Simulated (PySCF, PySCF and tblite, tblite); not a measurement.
**C5H7FO4: a path driven as a shift of bonds, and NMR exchange**

Aim: the barrier and rate of a shift of bonds in C5H7FO4 (`COC(=O)/C(F)=C(\O)OC`), and what it does to NMR lines.

Computed with tblite 0.8.0 (tight binding) and PySCF 2.14.0 (DFT, with response routines of our own); each step states its level. Atoms count from 0 throughout.

### 1 The starting structure

17 atoms, charge 0, multiplicity 1; geometry from: force field or distance geometry start.

Bonds of the start (Å): C0–H10 1.10, C0–H11 1.10, C0–H12 1.10, C0–O1 1.42, C2–C4 1.46, C2–O3 1.22, C4–C6 1.34, C4–F5 1.36, C6–O7 1.40, C6–O8 1.39, C9–H14 1.09, C9–H15 1.10, C9–H16 1.10, O1–C2 1.37, O7–H13 0.98, O8–C9 1.42.

### 2 GFN2-xTB relaxation, start minimum

What the job is given:

```
{"job": {"xc": "GFN2-xTB", "basis": "xTB", "kind": "relax"}, "charge": 0, "multiplicity": 1}
C     -3.515900    -0.553600     0.337400
O     -2.353300    -0.668500    -0.471600
C     -1.228000    -0.141200     0.102300
O     -1.171600     0.424800     1.181500
C     -0.076000    -0.309400    -0.783800
F     -0.312600    -0.941400    -1.965000
C      1.154500     0.137200    -0.478800
O      1.444700     0.793100     0.718800
O      2.182500    -0.081800    -1.385200
C      3.435600     0.423700    -0.957000
H     -4.356900    -1.013700    -0.206600
H     -3.768200     0.500500     0.509500
H     -3.402300    -1.075800     1.299400
H      0.620200     0.859000     1.242700
H      4.167100     0.215300    -1.744000
H      3.768600    -0.070600    -0.031000
H      3.404700     1.514300    -0.822500
```

Command:

```console
OMP_NUM_THREADS=1 python ens_run.py task.json out
```

One launch serves the whole session.

What it wrote:

```text
step      E/eV     max force
  0    -959.44867    2.523
  1    -959.62514    1.288
  2    -959.67160    0.510
  3    -959.68635    0.326
  4    -959.69805    0.262
  5    -959.70768    0.301
  6    -959.71547    0.246
  7    -959.71950    0.201
  8    -959.72247    0.160
  9    -959.72509    0.126
 10    -959.72691    0.110
 11    -959.72867    0.118
 12    -959.73044    0.101
 13    -959.73197    0.083
 14    -959.73301    0.063
 15    -959.73377    0.073
 16    -959.73450    0.073
 17    -959.73529    0.062
 18    -959.73603    0.068
 19    -959.73672    0.077
 20    -959.73748    0.081
 21    -959.73835    0.104
 22    -959.73918    0.088
 23    -959.73986    0.066
 24    -959.74051    0.069
 25    -959.74130    0.063
 26    -959.74217    0.068
 27    -959.74282    0.058
 28    -959.74318    0.041
 29    -959.74343    0.041
 30    -959.74370    0.041
 31    -959.74398    0.039
 32    -959.74420    0.040
 33    -959.74438    0.040
 34    -959.74456    0.035
 35    -959.74472    0.035
 36    -959.74482    0.022
 37    -959.74485    0.016
 38    -959.74487    0.017
 39    -959.74490    0.020
 40    -959.74493    0.020
 41    -959.74497    0.017
 42    -959.74500    0.013
 43    -959.74503    0.011
 44    -959.74505    0.009
 45    -959.74505    0.005
 46    -959.74506    0.004
 47    -959.74506    0.002
```

Gain 0.296 eV; displacement 0.10 Å root mean square.

### 3 Relaxed scan, to the middle

What the job is given:

```
{"job": {"xc": "GFN2-xTB", "basis": "xTB", "coordinate": [["d", [13, 7], 1], ["d", [13, 3], -1]], "kind": "drive"}, "charge": 0, "multiplicity": 1}
C     -3.494654    -0.515622     0.395558
O     -2.363812    -0.670190    -0.447433
C     -1.219644    -0.176186     0.011833
O     -1.116214     0.388880     1.103781
C     -0.091382    -0.347028    -0.862988
F     -0.270580    -0.978232    -2.052361
C      1.152572     0.113225    -0.517834
O      1.362730     0.732275     0.632962
O      2.183979    -0.049961    -1.332015
C      3.437626     0.455808    -0.898413
H     -4.326926    -0.971959    -0.133391
H     -3.689306     0.542949     0.580405
H     -3.326537    -1.014094     1.352568
H      0.484117     0.769859     1.120973
H      4.136686     0.223078    -1.697576
H      3.748319    -0.025627     0.030844
H      3.386029     1.534855    -0.740807
```

What it wrote:

```text
point  coordinate     E/eV
  0     -0.489     -959.73008
  1     -0.335     -959.69056
  2     -0.173     -959.64248
  3     -0.000     -959.62114
```

The highest point is number 3, 2.5 kcal/mol above the first.

### 4 Relaxed scan, from the middle, back

What the job is given:

```
{"job": {"xc": "GFN2-xTB", "basis": "xTB", "coordinate": [["d", [13, 7], 1], ["d", [13, 3], -1]], "kind": "drive"}, "charge": 0, "multiplicity": 1}
C     -3.455209    -0.483827     0.433666
O     -2.363154    -0.673297    -0.454767
C     -1.187561    -0.207697    -0.067039
O     -1.051646     0.382246     1.057396
C     -0.085293    -0.374629    -0.916120
F     -0.229140    -0.997814    -2.115352
C      1.164282     0.116389    -0.514259
O      1.294097     0.701508     0.613333
O      2.198182    -0.040167    -1.323660
C      3.447177     0.469251    -0.880110
H     -4.317449    -0.923834    -0.061363
H     -3.620894     0.579839     0.616720
H     -3.264639    -0.980668     1.387294
H      0.149513     0.667892     1.075236
H      4.154161     0.245619    -1.674419
H      3.751797    -0.016135     0.048779
H      3.386558     1.546428    -0.714134
```

What it wrote:

```text
point  coordinate     E/eV
  0     -0.087     -959.62705
  1     -0.172     -959.64313
  2     -0.254     -959.66552
  3     -0.335     -959.69073
  4     -0.412     -959.71227
  5     -0.488     -959.72990
  6     -0.563     -959.73965
  7     -0.639     -959.74467
```

### 5 Relaxed scan, from the middle, on

job is that of step 4.

What it wrote:

```text
point  coordinate     E/eV
  0      0.086     -959.62676
  1      0.172     -959.64357
  2      0.254     -959.66570
  3      0.334     -959.68966
  4      0.413     -959.71281
  5      0.488     -959.72912
  6      0.564     -959.74074
  7      0.638     -959.74338
```

### 6 Nudged elastic band, leg 1

What the job is given:

```
{"job": {"xc": "GFN2-xTB", "basis": "xTB", "kind": "neb"}, "charge": 0, "multiplicity": 1}
C     -3.499955    -0.517927     0.384785
O     -2.366753    -0.672847    -0.455048
C     -1.223648    -0.179499     0.007674
O     -1.123287     0.384606     1.100384
C     -0.092681    -0.348721    -0.864134
F     -0.268078    -0.977409    -2.055428
C      1.149836     0.113191    -0.515801
O      1.356955     0.730581     0.636469
O      2.183024    -0.046160    -1.328576
C      3.434695     0.461841    -0.891699
H     -4.331379    -0.971691    -0.147605
H     -3.693462     0.540638     0.570593
H     -3.335835    -1.018427     1.341426
H      0.477319     0.766671     1.122579
H      4.134956     0.237297    -1.692173
H      3.747493    -0.024224     0.034480
H      3.378623     1.539579    -0.726929
```

What it wrote:

```text
image   E - E0 / eV
  0       0.0000
  1       0.0047
  2       0.0407
  3       0.1238
  4       0.0583
  5       0.0071
  6       0.0000
```

The highest point is number 3, 2.9 kcal/mol above the first.

### 7 Saddle search, leg 1

What the job is given:

```
{"job": {"xc": "GFN2-xTB", "basis": "xTB", "kind": "saddle"}, "charge": 0, "multiplicity": 1}
C     -3.450874    -0.485880     0.633786
O     -2.360766    -0.669524    -0.258010
C     -1.186196    -0.207956     0.135691
O     -1.051703     0.376212     1.262340
C     -0.083319    -0.373487    -0.712576
F     -0.223175    -0.996125    -1.912540
C      1.165090     0.114327    -0.309497
O      1.292481     0.700614     0.818529
O      2.201666    -0.046797    -1.114392
C      3.446480     0.471123    -0.667565
H     -4.310392    -0.933219     0.142258
H     -3.621207     0.576720     0.813783
H     -3.251359    -0.980663     1.586278
H      0.150517     0.664824     1.281335
H      4.157402     0.254290    -1.460515
H      3.750749    -0.012303     0.262751
H      3.374606     1.547844    -0.501654
```

What it wrote:

```text
step      E/eV     max force
  0    -959.62128   0.0408
  1    -959.62168   0.0024
lowest wavenumbers (cm-1): -1125.8 67.7 96.5 100.1 154.5 158.5
```

Point group C2v; 1 imaginary mode, 1126i cm⁻¹, carried by H13. Steps downhill from it reached both ends.

### 8 DFT refinement, start: PBE0-D3(BJ)/def2-SVP

What the job is given:

```
{"job": {"xc": "PBE0", "basis": "def2-SVP", "kind": "refine"}, "charge": 0, "multiplicity": 1}
C     -3.494654    -0.515622     0.395558
O     -2.363812    -0.670190    -0.447433
C     -1.219644    -0.176186     0.011833
O     -1.116214     0.388880     1.103781
C     -0.091382    -0.347028    -0.862988
F     -0.270580    -0.978232    -2.052361
C      1.152572     0.113225    -0.517834
O      1.362730     0.732275     0.632962
O      2.183979    -0.049961    -1.332015
C      3.437626     0.455808    -0.898413
H     -4.326926    -0.971959    -0.133391
H     -3.689306     0.542949     0.580405
H     -3.326537    -1.014094     1.352568
H      0.484117     0.769859     1.120973
H      4.136686     0.223078    -1.697576
H      3.748319    -0.025627     0.030844
H      3.386029     1.534855    -0.740807
```

What it wrote:

```text
step      E/eV     max force
  0    -16174.42013   1.2764
  1    -16174.46897   0.1141
  2    -16174.47001   0.0519
  3    -16174.47008   0.0600
  4    -16174.47034   0.0287
  5    -16174.47040   0.0065
```

It took 86 s on 1 thread of AMD EPYC 9R45, shared host; peak memory 0.74 GiB.

Relaxing gained 0.050 eV and moved the atoms by 0.05 Å on average (rms).

**DFT refinement, saddle of leg 1: PBE0-D3(BJ)/def2-SVP**

What the job is given:

```
{"job": {"xc": "PBE0", "basis": "def2-SVP", "kind": "refine"}, "charge": 0, "multiplicity": 1}
C     -3.447409    -0.485089     0.639043
O     -2.363224    -0.676239    -0.258329
C     -1.186493    -0.212617     0.127687
O     -1.051133     0.374385     1.253718
C     -0.083985    -0.375449    -0.721220
F     -0.223604    -0.999314    -1.919999
C      1.164545     0.114310    -0.316278
O      1.291671     0.700167     0.811307
O      2.202617    -0.041361    -1.120507
C      3.444674     0.473092    -0.662331
H     -4.314216    -0.924386     0.152518
H     -3.608746     0.579006     0.823058
H     -3.248516    -0.982076     1.590648
H      0.148280     0.662386     1.272912
H      4.163165     0.252363    -1.447247
H      3.737185    -0.009351     0.272515
H      3.375188     1.550174    -0.497497
```

What it wrote:

```text
step      E/eV     max force
  0    -16174.36400   1.2977
  1    -16174.41192   0.3425
  2    -16174.41518   0.0853
  3    -16174.41563   0.0477
  4    -16174.41604   0.0152
  5    -16174.41610   0.0075
```

Wall time 83 s (1 thread of AMD EPYC 9R45, shared host); peak memory 0.9 GiB.

Gain 0.052 eV; displacement 0.03 Å root mean square.

### 9 Shieldings, start: B3LYP/pcSseg-1

What the job is given:

```
{"job": {"kind": "nmr", "xc": "B3LYP", "basis": "pcSseg-1", "pop": false}, "charge": 0, "multiplicity": 1}
C     -3.466848    -0.499897     0.417751
O     -2.360254    -0.666041    -0.450851
C     -1.202482    -0.186425    -0.022851
O     -1.085587     0.376731     1.077685
C     -0.098519    -0.362931    -0.913535
F     -0.260202    -0.971716    -2.091919
C      1.139070     0.108346    -0.526071
O      1.323211     0.707817     0.618812
O      2.180015    -0.039859    -1.317156
C      3.429352     0.462642    -0.875856
H     -4.318733    -0.974255    -0.082155
H     -3.673917     0.566352     0.590747
H     -3.280073    -0.979328     1.389552
H      0.397709     0.711507     1.061858
H      4.144634     0.222650    -1.670405
H      3.738662    -0.014854     0.065328
H      3.386965     1.551289    -0.724827
```

What it wrote:

```text
coarse grid: 15200 points
cycle   1  E = -595.0487064076  dE =  1.924e+00  |g| = 1.231e+00  |ddm| = 3.722e+00
cycle   2  E = -594.4756169484  dE =  5.731e-01  |g| = 2.164e+00  |ddm| = 2.454e+00
cycle   3  E = -595.2829266088  dE = -8.073e-01  |g| = 3.059e-01  |ddm| = 1.766e+00
cycle   4  E = -595.2983873485  dE = -1.546e-02  |g| = 1.454e-01  |ddm| = 3.316e-01
cycle   5  E = -595.3017981831  dE = -3.411e-03  |g| = 3.162e-02  |ddm| = 9.488e-02
cycle   6  E = -595.3019911055  dE = -1.929e-04  |g| = 9.839e-03  |ddm| = 3.062e-02
cycle   7  E = -595.3020094566  dE = -1.835e-05  |g| = 3.101e-03  |ddm| = 8.399e-03
cycle   8  E = -595.3020114078  dE = -1.951e-06  |g| = 9.005e-04  |ddm| = 2.810e-03
final grid: 150080 points
cycle   9  E = -595.4204210961  dE = -4.730e-05  |g| = 8.167e-03  |ddm| = 2.345e-02
cycle  10  E = -595.4204060740  dE =  1.502e-05  |g| = 1.235e-02  |ddm| = 1.316e-02
cycle  11  E = -595.4204332484  dE = -2.717e-05  |g| = 1.560e-03  |ddm| = 8.738e-03
cycle  12  E = -595.4204337045  dE = -4.561e-07  |g| = 3.166e-04  |ddm| = 1.156e-03
cycle  13  E = -595.4204337144  dE = -9.842e-09  |g| = 2.084e-04  |ddm| = 3.472e-04
cycle  14  E = -595.4204337222  dE = -7.846e-09  |g| = 3.707e-05  |ddm| = 1.522e-04
cycle  15  E = -595.4204337224  dE = -2.337e-10  |g| = 1.262e-05  |ddm| = 3.169e-05
converged SCF energy = -595.4204337224

GIAO shielding tensors (ppm)
atom      isotropic    diamagn.    paramagn.     s11        s22        s33       span
  0 C      126.452     240.495    -114.043     96.668    110.951    171.735     75.067
  1 O      165.343     397.059    -231.716     16.949    219.305    259.775    242.826
  2 C        3.492     256.051    -252.560    -64.115     -1.018     75.609    139.724
  3 O       31.811     408.407    -376.596   -105.826    -78.798    280.056    385.882
  4 C       54.887     249.938    -195.051     27.843     50.511     86.306     58.463
  5 F      405.265     472.809     -67.544    335.509    436.350    443.936    108.427
  6 C        7.719     257.112    -249.393    -55.941     -3.633     82.730    138.671
  7 O      173.146     400.660    -227.514    106.106    162.296    251.036    144.930
  8 O      203.117     395.388    -192.271    101.684    227.346    280.320    178.636
  9 C      125.262     240.765    -115.503     96.106    106.454    173.227     77.120
 10 H       27.656      26.105       1.550     23.869     26.149     32.949      9.080
 11 H       27.576      27.827      -0.251     23.856     25.417     33.454      9.598
 12 H       27.498      28.102      -0.604     23.786     25.437     33.270      9.484
 13 H       16.728      31.447     -14.719      1.732     12.150     36.302     34.570
 14 H       27.557      25.870       1.687     23.718     25.949     33.005      9.286
 15 H       27.515      28.004      -0.488     23.788     25.439     33.319      9.531
 16 H       27.545      27.753      -0.208     23.838     25.405     33.392      9.554
```

Wall time 22 s (1 thread of AMD EPYC 9R45, shared host); peak memory 0.95 GiB.

This run: HOMO -6.15 eV, LUMO -0.83 eV; dipole 1.31 D.

### 10 Shieldings, saddle of leg 1: B3LYP/pcSseg-1

What the job is given:

```
{"job": {"kind": "nmr", "xc": "B3LYP", "basis": "pcSseg-1", "pop": false}, "charge": 0, "multiplicity": 1}
C     -3.430771    -0.478409     0.650349
O     -2.356251    -0.666082    -0.255199
C     -1.175491    -0.212625     0.113532
O     -1.028354     0.362713     1.239291
C     -0.090715    -0.380426    -0.760291
F     -0.231702    -0.980916    -1.945167
C      1.149771     0.110419    -0.325789
O      1.269497     0.681629     0.805292
O      2.195050    -0.033184    -1.114858
C      3.432207     0.475126    -0.645135
H     -4.303500    -0.946737     0.182101
H     -3.620547     0.591660     0.818582
H     -3.218214    -0.954177     1.618430
H      0.144771     0.627692     1.228585
H      4.168711     0.237440    -1.420913
H      3.716976     0.002508     0.306110
H      3.378562     1.563370    -0.494920
```

What it wrote:

```text
coarse grid: 15200 points
cycle   1  E = -595.0495894910  dE =  1.947e+00  |g| = 1.217e+00  |ddm| = 3.717e+00
cycle   2  E = -594.5224031778  dE =  5.272e-01  |g| = 2.107e+00  |ddm| = 2.353e+00
cycle   3  E = -595.2817679324  dE = -7.594e-01  |g| = 2.462e-01  |ddm| = 1.659e+00
cycle   4  E = -595.2922771749  dE = -1.051e-02  |g| = 1.291e-01  |ddm| = 3.072e-01
cycle   5  E = -595.2950780078  dE = -2.801e-03  |g| = 2.881e-02  |ddm| = 8.696e-02
cycle   6  E = -595.2952306769  dE = -1.527e-04  |g| = 8.770e-03  |ddm| = 2.586e-02
cycle   7  E = -595.2952456464  dE = -1.497e-05  |g| = 2.081e-03  |ddm| = 7.073e-03
cycle   8  E = -595.2952465537  dE = -9.073e-07  |g| = 1.855e-04  |ddm| = 1.595e-03
final grid: 150080 points
cycle   9  E = -595.4175781105  dE = -4.754e-05  |g| = 8.682e-03  |ddm| = 2.392e-02
cycle  10  E = -595.4175615177  dE =  1.659e-05  |g| = 1.300e-02  |ddm| = 1.322e-02
cycle  11  E = -595.4175914085  dE = -2.989e-05  |g| = 1.529e-03  |ddm| = 8.900e-03
cycle  12  E = -595.4175918739  dE = -4.655e-07  |g| = 2.861e-04  |ddm| = 1.221e-03
cycle  13  E = -595.4175918825  dE = -8.581e-09  |g| = 1.793e-04  |ddm| = 2.928e-04
cycle  14  E = -595.4175918883  dE = -5.740e-09  |g| = 3.231e-05  |ddm| = 1.396e-04
cycle  15  E = -595.4175918885  dE = -2.037e-10  |g| = 7.543e-06  |ddm| = 2.872e-05
converged SCF energy = -595.4175918885

GIAO shielding tensors (ppm)
atom      isotropic    diamagn.    paramagn.     s11        s22        s33       span
  0 C      125.712     240.588    -114.877     96.236    108.371    172.527     76.292
  1 O      184.425     396.522    -212.097     61.490    218.654    273.131    211.641
  2 C        2.850     256.816    -253.966    -53.342    -18.765     80.656    133.998
  3 O      102.491     405.477    -302.986     13.053     40.669    253.751    240.698
  4 C       55.633     249.467    -193.834     36.426     43.348     87.125     50.699
  5 F      410.856     473.190     -62.334    337.396    441.144    454.028    116.632
  6 C        2.868     256.814    -253.946    -53.277    -18.772     80.653    133.930
  7 O      102.437     405.482    -303.046     13.051     40.523    253.736    240.684
  8 O      184.396     396.523    -212.127     61.449    218.670    273.069    211.620
  9 C      125.683     240.591    -114.908     96.234    108.353    172.462     76.228
 10 H       27.597      26.073       1.524     23.792     26.043     32.956      9.163
 11 H       27.563      27.801      -0.238     23.858     25.408     33.423      9.564
 12 H       27.478      27.888      -0.410     23.751     25.464     33.220      9.469
 13 H       10.771      26.573     -15.802     -7.085      3.924     35.475     42.560
 14 H       27.591      26.064       1.527     23.788     26.038     32.948      9.160
 15 H       27.482      27.875      -0.393     23.758     25.452     33.236      9.477
 16 H       27.549      27.804      -0.255     23.844     25.408     33.396      9.552
```

Run time: 28 s. Hardware: 1 thread of AMD EPYC 9R45, shared host; peak memory 0.91 GiB.

In short: HOMO -6.12 eV, LUMO -0.85 eV; dipole 1.06 D.

The fields below are evaluated on a grid from the run's orbitals.

Frontier orbitals at B3LYP/pcSseg-1, with the share of their density that lies nearest to each atom:

| orbital | energy (eV) | lies on |
| --- | --- | --- |
| HOMO | -6.12 | C4 39 %; F5 12 %; O3, O7 about 9 % each |
| LUMO | -0.85 | C2, C6 about 27 % each; O3, O7 about 11 % each; O1, O8 about 8 % each |

ELF in a plane through or near 13 of the atoms.

Values, 10 rows by 14 columns:
```
0.00 0.00 0.00 0.00 0.00 0.00 0.00 0.00 0.00 0.00 0.00 0.00 0.00 0.00
0.00 0.00 0.00 0.00 0.00 0.00 0.00 0.00 0.00 0.00 0.00 0.00 0.00 0.00
0.00 0.00 0.00 0.00 0.00 0.08 0.04 0.01 0.09 0.01 0.00 0.00 0.00 0.00
0.00 0.00 0.00 0.04 0.01 0.87 0.79 0.58 0.85 0.43 0.04 0.02 0.00 0.00
0.00 0.00 0.03 0.55 0.34 0.65 0.71 0.27 0.72 0.05 0.69 0.21 0.01 0.00
0.00 0.02 0.96 0.67 0.84 0.78 0.77 0.68 0.42 0.67 0.20 0.97 0.78 0.00
0.00 0.01 1.00 0.76 0.74 0.60 0.27 0.43 0.07 0.91 0.10 0.99 0.84 0.00
0.00 0.00 0.01 0.00 0.13 0.01 0.82 0.74 0.12 0.30 0.01 0.03 0.00 0.00
0.00 0.00 0.00 0.00 0.00 0.00 0.16 0.23 0.03 0.00 0.00 0.00 0.00 0.00
0.00 0.00 0.00 0.00 0.00 0.00 0.00 0.00 0.00 0.00 0.00 0.00 0.00 0.00
```
The map spans 13.9 Å across and 9.6 Å up, centred on the molecule. Atoms in the plane (x, y in Å): C0 (3.5, 0.0), O1 (2.3, -0.8), C2 (1.2, -0.1), O3 (1.2, 1.2), C4 (0.0, -0.9), F5 (0.0, -2.2), C6 (-1.2, -0.1), O7 (-1.2, 1.2), O8 (-2.3, -0.8), C9 (-3.5, 0.0), H10 (4.4, -0.7), H13 (0.0, 1.4), H14 (-4.4, -0.7).

log10 of the density (e/Å³) in the same plane.

Ten even steps from ' ' (-4.0) to '@' (1.6):
```
                                                        
                                                        
                                                        
                      ....    ....                      
              ....::----------------::....              
          ..::::::--==++++====++++++--::::::..          
      ..::----====++**####****####**++--==----::..      
      ..::==++++==++##@@%%####%%@@##++==++++==::..      
    ..::--++******++##%%##****##%%##++******++--::..    
    ..--==**####****######****######****####**==--..    
    ::==++####%%######@@########@@##%%########++==::    
    ::==++####**##@@######%%%%######@@##**####++==::    
    ..--++++++++**##**++**####**++**##**++++++++--..    
    ..::--======++**++++**####**++++**++======--::..    
      ....::::----======##%%%%##======----::::....      
          ......::::::==**####**==::::::......          
                    ..::==++++==::..                    
                      ..::----::..                      
                                                        
                                                        
```
The map spans 13.9 Å across and 9.6 Å up, centred on the molecule. Atoms in the plane (x, y in Å): C0 (3.5, 0.0), O1 (2.3, -0.8), C2 (1.2, -0.1), O3 (1.2, 1.2), C4 (0.0, -0.9), F5 (0.0, -2.2), C6 (-1.2, -0.1), O7 (-1.2, 1.2), O8 (-2.3, -0.8), C9 (-3.5, 0.0), H10 (4.4, -0.7), H13 (0.0, 1.4), H14 (-4.4, -0.7).

On the surface of density 0.002 e/bohr³ the electrostatic potential runs from -1.16 V near O8 to 1.04 V near H14.

(Continued in part 2 of 2.)
